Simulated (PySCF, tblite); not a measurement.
**C₃H₉Ge₂NO: geometry, infrared bands and NMR shifts**

Aim: predict the infrared bands and NMR shifts of C₃H₉Ge₂NO (`CC[O][Ge@H]([GeH3])[C]#N`).

Programs: tblite 0.8.0 and PySCF 2.14.0, with density-fitted response routines of our own. Each step states its level of theory. These are calculated values for one molecule in the gas phase, unless marked as measured. Atoms are numbered from 0 throughout.

## 1. Starting geometry

16 atoms, charge 0, multiplicity 1; geometry from: force field or distance geometry start.

Bonds of the start (Å): C0–C1 1.49, C1–O2 1.41, O2–Ge3 1.79, Ge3–Ge4 2.41, Ge3–C5 1.88, C5–N6 1.15, C0–H7 1.09, C0–H8 1.12, C0–H9 1.14, C1–H10 1.13, C1–H11 1.11, Ge3–H12 1.57, Ge4–H13 1.54, Ge4–H14 1.57, Ge4–H15 1.56.

## 2. Optimising the geometry with GFN2-xTB

Job settings and geometry (Å):

```
{"job": {"kind": "relax", "xc": "GFN2-xTB", "basis": "xTB"}, "charge": 0, "multiplicity": 1}
C     -2.619600    -0.183400    -0.439200
C     -1.239300    -0.242500     0.128900
O     -0.328000    -0.823400    -0.776400
Ge     1.230800    -0.789300     0.098000
Ge     1.660700     1.540500     0.522200
C      2.575300    -1.556400    -0.973900
N      3.394500    -2.009600    -1.648300
H     -2.933600    -1.148300    -0.839800
H     -2.608900     0.627300    -1.218400
H     -3.300000     0.176300     0.395300
H     -1.204200    -0.899500     1.050200
H     -0.873000     0.771800     0.372900
H      0.998100    -1.568600     1.435100
H      0.789400     1.968400     1.715300
H      1.288800     2.419400    -0.725400
H      3.161400     1.726400     0.892300
```

Started as:

```bash
$ OMP_NUM_THREADS=1 python probes_run.py task.json out
```

This one command runs all jobs of the session in turn.

**Question.** This job is followed by: GFN2-xTB harmonic vibrations, gas phase; GIAO PBE0/pcSseg-1 NMR shielding, non-relativistic, gas phase. Predict these results of the whole session: strongest single infrared mode (GFN2-xTB); zero-point energy (GFN2-xTB); 13C shifts against TMS (PBE0/pcSseg-1); 1H shifts against TMS (PBE0/pcSseg-1, means over atoms taken as alike); 17O shifts against H2O (PBE0/pcSseg-1); 73Ge shifts against GeMe4 (PBE0/pcSseg-1); 15N shifts against NH3 (PBE0/pcSseg-1); surface potential, least and greatest.

The runs gave:

| quantity | value |
| --- | --- |
| strongest single infrared mode (GFN2-xTB) | 2016 cm⁻¹, 494 km/mol |
| zero-point energy (GFN2-xTB) | 66.1 kcal/mol |
| 13C shifts against TMS (PBE0/pcSseg-1) | 125.5, 68.5, 22.4 ppm |
| 1H shifts against TMS (PBE0/pcSseg-1, means over atoms taken as alike) | 5.51, 4.36, 3.85, 3.60, 1.46 ppm |
| 17O shifts against H2O (PBE0/pcSseg-1) | 55.8 ppm |
| 73Ge shifts against GeMe4 (PBE0/pcSseg-1) | -64, -354 ppm |
| 15N shifts against NH3 (PBE0/pcSseg-1) | 359.3 ppm |
| surface potential, least and greatest | -1.72 V and 1.56 V |

In words: Over 194 steps the energy fell by 0.668 eV; of the close pairs, Ge4–H14 changed most, 1.571 to 1.502 Å. All 42 modes are real, so the xTB geometry is a minimum. The strongest single mode, at 2016 cm⁻¹, moves mainly H13 and H14. GFN2-xTB is a fitted tight-binding method: band positions and strengths are rough. Its intensities can rank the bands wrongly. The most deshielded carbon is C5 (nitrile carbon), at 125.5 ppm: typical of a nitrile. At PBE0/pcSseg-1: Shielding is most anisotropic at N6 (span 574 ppm, paramagnetic term -430 ppm). By nearest atom (PBE0/pcSseg-1), the HOMO sits on O2 56 %; H11 10 % and the LUMO on Ge3 24 %; C5 16 %. Spin-orbit coupling is left out, which matters for shieldings and couplings at and beside the heavy atoms.

Wall-clock, with 16 atoms in the input: PBE0/pcSseg-1 NMR shielding in PySCF, 1.7 min, on one thread of Arm Neoverse N1. Time covers all that its run computed. The hosts were shared with other jobs.
